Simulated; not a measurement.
# InPt3: the cost of one run

Computed with an electronic-structure code (DFT r2SCAN, scalar-relativistic, plane waves, PAW, unless a step's input says otherwise).

2 further runs of the same task are left out: 2 set aside as unsound or not needed.

**1. Starting point**

It takes space group Pm-3m (No. 221, cubic). The conventional cell has a = 4.014 Å, b = 4.014 Å, c = 4.014 Å, α = 90.00°, β = 90.00°, γ = 90.00°. Around In (site symmetry m-3m) lie 12 Pt at 2.84 Å. Pt (site symmetry 4/mmm) has 4 In at 2.84 Å and 8 Pt at 2.84 Å as nearest neighbours.

As a file:

```
CELL_PARAMETERS angstrom
4.01424 0.00000 0.00000
0.00000 4.01424 0.00000
0.00000 0.00000 4.01424
ATOMIC_POSITIONS crystal
In 0.00000 0.00000 0.00000
Pt 0.50000 0.50000 0.00000
Pt 0.00000 0.50000 0.50000
Pt 0.50000 0.00000 0.50000
```

This cell was relaxed beforehand with the same method: volume 16.17 Å³/atom, gap on the mesh none (metal).

**2. Reference cell for the strains**

Input file input.yaml:

```yaml
crystal:
  lattice:
    - [4.014241991, 0.0, 0.0]
    - [0.0, 4.014241991, 0.0]
    - [0.0, 0.0, 4.014241991]
  atoms:
    - { symbol: In, position: [0.0, 0.0, 0.0] }
    - { symbol: Pt, position: [0.5, 0.5, 0.0] }
    - { symbol: Pt, position: [0.0, 0.5, 0.5] }
    - { symbol: Pt, position: [0.5, 0.0, 0.5] }
basis:
  ecutwfc: 500
kpoints:
  mp_grid: { grid: [14, 14, 14] }
hamiltonian:
  xc: r2scan
scf:
  occupations: { method: gaussian, width: 0.1 }
output:
  forces: true
  stress: true
  eigenvalues: true
```

Command:

```bash
$ dft run input.yaml --threads 1 --pin off --max-ram 2560MiB --backend cpu --events-out ev --progress --plain --runs-dir out
```

What time and memory should one allow on 1 thread of Intel Xeon Platinum 8375C at 2.90GHz (Ice Lake), shared host?

About 29 s, with a peak of 0.7 GiB.
